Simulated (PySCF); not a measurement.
# PrCl2 (+2): ligand-field states, part 2 of 2

PySCF 2.14.0. Atoms count from 0. The steps go on from the part before.

## Step 5: Ligand-field states: state-averaged CASSCF (bond angle at 150°)

What the job is given:

```
{"job": {"kind": "lf", "basis": {"metal": "x2c-TZVPall", "ligand": "x2c-SVPall"}, "nevpt": true, "reuse": true}, "charge": 2, "metal": "Pr", "open_shell": "f1"}
Pr     0.000000     0.000000     0.000000
Cl     0.600460     0.000000     2.240948
Cl     0.600460     0.000000    -2.240948
```

Level: state-averaged CASSCF of the metal f shell, SC-NEVPT2 on the averaged canonical orbitals, state-interaction spin-orbit coupling.

Output:

```text
basis functions 140, electrons 91, active (1e, 7o)
start from the orbitals of the previous structure
stage 1: DIIS on the effective Fock matrix, level shift 0.30
cycle   1  E = -10153.2243265447  dE = -1.015e+04  max|g| = 3.045e+01
cycle   2  E = -10154.1289056546  dE = -9.046e-01  max|g| = 4.134e-01
cycle   3  E = -10153.7159881001  dE =  4.129e-01  max|g| = 1.004e+00
cycle   4  E = -10152.0982482168  dE =  1.618e+00  max|g| = 2.745e+00
cycle   5  E = -10148.8014817714  dE =  3.297e+00  max|g| = 4.475e+00
cycle   6  E = -10138.5035815744  dE =  1.030e+01  max|g| = 9.098e+00
cycle   7  E = -10131.7636868502  dE =  6.740e+00  max|g| = 9.739e+00
cycle   8  E = -10129.7412694229  dE =  2.022e+00  max|g| = 8.936e+00
cycle   9  E = -10129.7842952826  dE = -4.303e-02  max|g| = 8.354e+00
cycle  10  E = -10130.1953409589  dE = -4.110e-01  max|g| = 8.014e+00
cycle  11  E = -10130.5612208974  dE = -3.659e-01  max|g| = 7.832e+00
cycle  12  E = -10130.7097473376  dE = -1.485e-01  max|g| = 7.707e+00
cycle  13  E = -10133.4083277882  dE = -2.699e+00  max|g| = 8.358e+00
cycle  14  E = -10149.2259062130  dE = -1.582e+01  max|g| = 2.327e+00
cycle  15  E = -10151.1037322104  dE = -1.878e+00  max|g| = 5.352e-01
stage 2: quasi-Newton rotations from the point of smallest gradient
cycle  17  E = -10154.2593640836  dE = -1.305e-01  max|g| = 1.710e-01
cycle  18  E = -10154.2847944630  dE = -2.543e-02  max|g| = 1.519e-01
cycle  19  E = -10154.2977026745  dE = -1.291e-02  max|g| = 3.096e-02
cycle  20  E = -10154.2995890838  dE = -1.886e-03  max|g| = 1.618e-02
cycle  21  E = -10154.3001528239  dE = -5.637e-04  max|g| = 1.007e-02
cycle  22  E = -10154.3002459404  dE = -9.312e-05  max|g| = 5.445e-03
cycle  23  E = -10154.3003046448  dE = -5.870e-05  max|g| = 2.533e-03
cycle  24  E = -10154.3003217267  dE = -1.708e-05  max|g| = 1.462e-03
cycle  25  E = -10154.3003244268  dE = -2.700e-06  max|g| = 3.924e-04
cycle  26  E = -10154.3003247579  dE = -3.311e-07  max|g| = 1.661e-04
cycle  27  E = -10154.3003248386  dE = -8.069e-08  max|g| = 9.155e-05
cycle  28  E = -10154.3003248624  dE = -2.374e-08  max|g| = 3.252e-05
cycle  29  E = -10154.3003248666  dE = -4.282e-09  max|g| = 1.688e-05
cycle  30  E = -10154.3003248676  dE = -9.313e-10  max|g| = 1.116e-05
cycle  31  E = -10154.3003248677  dE = -1.637e-10  max|g| = 6.435e-06
converged average energy = -10154.3003248677

 mult deg   label        CASSCF/cm-1   NEVPT2/cm-1
   2   1   2B2                 0.0           0.0
   2   1   2A1                 0.4           0.7
   2   1   2A2               999.5        1127.7
   2   1   2B1              1007.8        1136.1
   2   1   2B2              3869.7        4552.0
   2   1   2A1              4293.7        5079.9
   2   1   2B1              7347.7        9963.8

spin-orbit levels / cm-1
      0.00  x2  2B2 0.46 2A1 0.46 2A2 0.04
   1530.79  x2  2A2 0.47 2B1 0.47 2B2 0.03
   2913.01  x2  2B2 0.50 2A1 0.50
   3918.59  x2  2B1 0.46 2A2 0.46 2A1 0.04
   5580.35  x2  2B2 0.61 2A1 0.33 2B1 0.06
   7251.27  x2  2A1 0.61 2B2 0.33
  11943.80  x2  2B1 0.94 2A1 0.03
```

It took 12 s on 1 thread of AMD EPYC 7R43, shared host; peak memory 0.35 GiB.

Warnings kept with the result: spin Hamiltonian not valid, low-lying orbital states.

Key values:

```
             quantity     value
spin-orbit constant ζ  862 cm⁻¹
```

Powder susceptibility:

```
T (K)  χT (cm³ K/mol)  μ(eff)
    2           0.540    2.08
   20           0.544    2.09
  100           0.566    2.13
  300           0.618    2.22
```

## Step 6: Ligand-field states: state-averaged CASSCF (bond angle at 135°)

What the job is given:

```
{"job": {"kind": "lf", "basis": {"metal": "x2c-TZVPall", "ligand": "x2c-SVPall"}, "nevpt": true, "reuse": true}, "charge": 2, "metal": "Pr", "open_shell": "f1"}
Pr     0.000000     0.000000     0.000000
Cl     0.887826     0.000000     2.143401
Cl     0.887826     0.000000    -2.143401
```

Level: state-averaged CASSCF of the metal f shell, SC-NEVPT2 on the averaged canonical orbitals, state-interaction spin-orbit coupling.

Output:

```text
basis functions 140, electrons 91, active (1e, 7o)
start from the orbitals of the previous structure
stage 1: DIIS on the effective Fock matrix, level shift 0.30
cycle   1  E = -10152.2553386691  dE = -1.015e+04  max|g| = 4.295e+01
cycle   2  E = -10154.0305119922  dE = -1.775e+00  max|g| = 5.051e-01
cycle   3  E = -10153.9247614687  dE =  1.058e-01  max|g| = 7.045e-01
cycle   4  E = -10154.0787434823  dE = -1.540e-01  max|g| = 3.811e-01
cycle   5  E = -10151.5656329830  dE =  2.513e+00  max|g| = 3.504e+00
cycle   6  E = -10139.4122269463  dE =  1.215e+01  max|g| = 8.251e+00
cycle   7  E = -10128.8236220367  dE =  1.059e+01  max|g| = 9.486e+00
cycle   8  E = -10126.2291849803  dE =  2.594e+00  max|g| = 1.116e+01
cycle   9  E = -10126.7878839531  dE = -5.587e-01  max|g| = 1.057e+01
cycle  10  E = -10127.4105206258  dE = -6.226e-01  max|g| = 9.510e+00
cycle  11  E = -10128.2633671331  dE = -8.528e-01  max|g| = 9.508e+00
cycle  12  E = -10128.9089708197  dE = -6.456e-01  max|g| = 9.709e+00
cycle  13  E = -10130.6925194449  dE = -1.784e+00  max|g| = 1.014e+01
cycle  14  E = -10132.4408958373  dE = -1.748e+00  max|g| = 9.721e+00
cycle  15  E = -10148.5605353973  dE = -1.612e+01  max|g| = 4.876e+00
stage 2: quasi-Newton rotations from the point of smallest gradient
cycle  17  E = -10154.2407412897  dE = -1.620e-01  max|g| = 1.761e-01
cycle  19  E = -10154.2816732869  dE = -4.093e-02  max|g| = 1.186e-01
cycle  20  E = -10154.3003329587  dE = -1.866e-02  max|g| = 6.177e-02
cycle  21  E = -10154.3053659937  dE = -5.033e-03  max|g| = 2.209e-02
cycle  22  E = -10154.3066302239  dE = -1.264e-03  max|g| = 1.940e-02
cycle  23  E = -10154.3071224135  dE = -4.922e-04  max|g| = 6.297e-03
cycle  24  E = -10154.3072005760  dE = -7.816e-05  max|g| = 2.464e-03
cycle  25  E = -10154.3072201106  dE = -1.953e-05  max|g| = 2.601e-03
cycle  26  E = -10154.3072246845  dE = -4.574e-06  max|g| = 7.795e-04
cycle  27  E = -10154.3072257533  dE = -1.069e-06  max|g| = 2.978e-04
cycle  28  E = -10154.3072258783  dE = -1.250e-07  max|g| = 1.412e-04
cycle  29  E = -10154.3072259032  dE = -2.487e-08  max|g| = 4.442e-05
cycle  30  E = -10154.3072259094  dE = -6.243e-09  max|g| = 3.885e-05
cycle  31  E = -10154.3072259106  dE = -1.153e-09  max|g| = 1.175e-05
cycle  32  E = -10154.3072259108  dE = -2.037e-10  max|g| = 3.837e-06
converged average energy = -10154.3072259108

 mult deg   label        CASSCF/cm-1   NEVPT2/cm-1
   2   1   2B2                 0.0           0.0
   2   1   2A1                 4.3           7.5
   2   1   2A2              1148.3        1361.4
   2   1   2B1              1183.9        1394.5
   2   1   2B2              2978.9        3597.2
   2   1   2A1              3926.5        4775.1
   2   1   2B1              5223.7        7074.4

spin-orbit levels / cm-1
      0.00  x2  2B2 0.47 2A1 0.46 2A2 0.04
   1675.00  x2  2A2 0.45 2B1 0.45 2B2 0.06
   2907.53  x2  2A1 0.50 2B2 0.50
   4118.35  x2  2A2 0.47 2B1 0.44 2A1 0.04
   4649.41  x2  2B2 0.63 2A1 0.22 2B1 0.11
   6749.84  x2  2A1 0.64 2B2 0.26 2A2 0.04
   9255.51  x2  2B1 0.86 2A1 0.10 2B2 0.04
```

It took 12 s on 1 thread of AMD EPYC 7R43, shared host; peak memory 0.35 GiB.

Warnings kept with the result: spin Hamiltonian not valid, low-lying orbital states.

Key values:

```
             quantity     value
spin-orbit constant ζ  866 cm⁻¹
```

Powder susceptibility:

```
T (K)  χT (cm³ K/mol)  μ(eff)
    2           0.532    2.06
   20           0.536    2.07
  100           0.557    2.11
  300           0.608    2.20
```

## Step 7: Ligand-field states: state-averaged CASSCF (bond angle at 120°)

What the job is given:

```
{"job": {"kind": "lf", "basis": {"metal": "x2c-TZVPall", "ligand": "x2c-SVPall"}, "nevpt": true, "reuse": true}, "charge": 2, "metal": "Pr", "open_shell": "f1"}
Pr     0.000000     0.000000     0.000000
Cl     1.160000     0.000000     2.009179
Cl     1.160000     0.000000    -2.009179
```

With the program's defaults for keys left out, this is: state-averaged CASSCF of the metal f shell, SC-NEVPT2 on the averaged canonical orbitals, state-interaction spin-orbit coupling.

Output:

```text
basis functions 140, electrons 91, active (1e, 7o)
start from the orbitals of the previous structure
stage 1: DIIS on the effective Fock matrix, level shift 0.30
cycle   1  E = -10152.2455054407  dE = -1.015e+04  max|g| = 4.413e+01
cycle   2  E = -10154.0706994709  dE = -1.825e+00  max|g| = 5.070e-01
cycle   3  E = -10150.9810991465  dE =  3.090e+00  max|g| = 3.585e+00
cycle   4  E = -10149.4725188054  dE =  1.509e+00  max|g| = 4.505e+00
cycle   5  E = -10132.4187442818  dE =  1.705e+01  max|g| = 9.867e+00
cycle   6  E = -10122.7887639680  dE =  9.630e+00  max|g| = 1.111e+01
cycle   7  E = -10120.7839780693  dE =  2.005e+00  max|g| = 1.125e+01
cycle   8  E = -10121.4920625976  dE = -7.081e-01  max|g| = 1.029e+01
cycle   9  E = -10123.2160260335  dE = -1.724e+00  max|g| = 1.056e+01
cycle  10  E = -10126.2958143289  dE = -3.080e+00  max|g| = 1.003e+01
cycle  11  E = -10127.9269688873  dE = -1.631e+00  max|g| = 1.010e+01
cycle  12  E = -10130.2698067048  dE = -2.343e+00  max|g| = 9.956e+00
cycle  13  E = -10139.2583118521  dE = -8.989e+00  max|g| = 8.332e+00
cycle  14  E = -10146.9085251080  dE = -7.650e+00  max|g| = 5.549e+00
cycle  15  E = -10151.0856617252  dE = -4.177e+00  max|g| = 6.628e-01
stage 2: quasi-Newton rotations from the point of smallest gradient
cycle  17  E = -10154.2753333109  dE = -2.046e-01  max|g| = 1.420e-01
cycle  18  E = -10154.2929679131  dE = -1.763e-02  max|g| = 8.715e-02
cycle  19  E = -10154.3080201211  dE = -1.505e-02  max|g| = 5.051e-02
cycle  20  E = -10154.3112543052  dE = -3.234e-03  max|g| = 2.489e-02
cycle  21  E = -10154.3122160865  dE = -9.618e-04  max|g| = 1.093e-02
cycle  22  E = -10154.3123694328  dE = -1.533e-04  max|g| = 5.493e-03
cycle  23  E = -10154.3124411304  dE = -7.170e-05  max|g| = 2.403e-03
cycle  24  E = -10154.3124535316  dE = -1.240e-05  max|g| = 1.152e-03
cycle  25  E = -10154.3124557799  dE = -2.248e-06  max|g| = 4.985e-04
cycle  26  E = -10154.3124560594  dE = -2.794e-07  max|g| = 1.206e-04
cycle  27  E = -10154.3124561010  dE = -4.163e-08  max|g| = 6.358e-05
cycle  28  E = -10154.3124561105  dE = -9.444e-09  max|g| = 2.898e-05
cycle  29  E = -10154.3124561125  dE = -2.075e-09  max|g| = 1.176e-05
cycle  30  E = -10154.3124561129  dE = -4.165e-10  max|g| = 6.935e-06
converged average energy = -10154.3124561129

 mult deg   label        CASSCF/cm-1   NEVPT2/cm-1
   2   1   2B2                 0.0           0.0
   2   1   2A1                21.0          37.0
   2   1   2A2              1244.5        1561.7
   2   1   2B1              1310.6        1609.4
   2   1   2B2              2032.2        2527.3
   2   1   2A1              3541.4        4420.6
   2   1   2B1              3480.9        4728.7

spin-orbit levels / cm-1
      0.00  x2  2B2 0.47 2A1 0.46 2A2 0.04
   1674.18  x2  2B1 0.42 2A2 0.38 2B2 0.15
   2906.70  x2  2A1 0.48 2B2 0.48
   3508.43  x2  2B2 0.47 2B1 0.19 2A1 0.18
   4359.01  x2  2B1 0.50 2A2 0.35 2B2 0.07
   5982.64  x2  2A1 0.39 2B2 0.30 2B1 0.21
   7356.90  x2  2B1 0.58 2A1 0.40
```

Run time: 11 s. Hardware: 1 thread of AMD EPYC 7R43, shared host; peak memory 0.35 GiB.

Warnings kept with the result: spin Hamiltonian not valid, low-lying orbital states.

Key values:

```
             quantity     value
spin-orbit constant ζ  868 cm⁻¹
```

Powder susceptibility:

```
T (K)  χT (cm³ K/mol)  μ(eff)
    2           0.520    2.04
   20           0.525    2.05
  100           0.545    2.09
  300           0.596    2.18
```

## Step 8: Ligand field across the series

From the NEVPT2 states (cm⁻¹; the spread is that of the fitted one-electron ligand-field levels):

```
step            setting  ground state      next state  orbital spread    ζ  μ(eff), 300 K
   2           as given         2Phiu  2Deltau at 879           13649  854           2.24
   3  bond angle at 170           2B2        2A1 at 0           13153  855           2.24
   4  bond angle at 160           2B2        2A1 at 0           11807  858           2.23
   5  bond angle at 150           2B2        2A1 at 1            9964  862           2.22
   6  bond angle at 135           2B2        2A1 at 8            7074  866           2.20
   7  bond angle at 120           2B2       2A1 at 37            4729  868           2.18
```

## Step 9: Summary of results

What follows sums up all 2 parts.

| quantity | value |
| --- | --- |
| spin-orbit constant ζ (step 2, state-averaged CASSCF) | 854 cm⁻¹ |
| ground multiplicity, μ(eff) at 300 K (step 2, 2 donors at 2.32 Å) | 2, 2.24 μB |
| ground multiplicity, μ(eff) at 300 K (step 3, 2 donors at 2.32 Å) | 2, 2.24 μB |
| ground multiplicity, μ(eff) at 300 K (step 4, 2 donors at 2.32 Å) | 2, 2.23 μB |
| ground multiplicity, μ(eff) at 300 K (step 5, 2 donors at 2.32 Å) | 2, 2.22 μB |
| ground multiplicity, μ(eff) at 300 K (step 6, 2 donors at 2.32 Å) | 2, 2.20 μB |
| ground multiplicity, μ(eff) at 300 K (step 7, 2 donors at 2.32 Å) | 2, 2.18 μB |

In step 2, χT goes from 0.55 at 2 K to 0.63 cm³ K/mol at 300 K, as higher levels fill or mix in. The spread of the ligand-field levels runs from 4729 cm⁻¹ (bond angle at 120) to 13649 cm⁻¹ (as given); μ(eff) at 300 K: 2.18 to 2.24 μB.
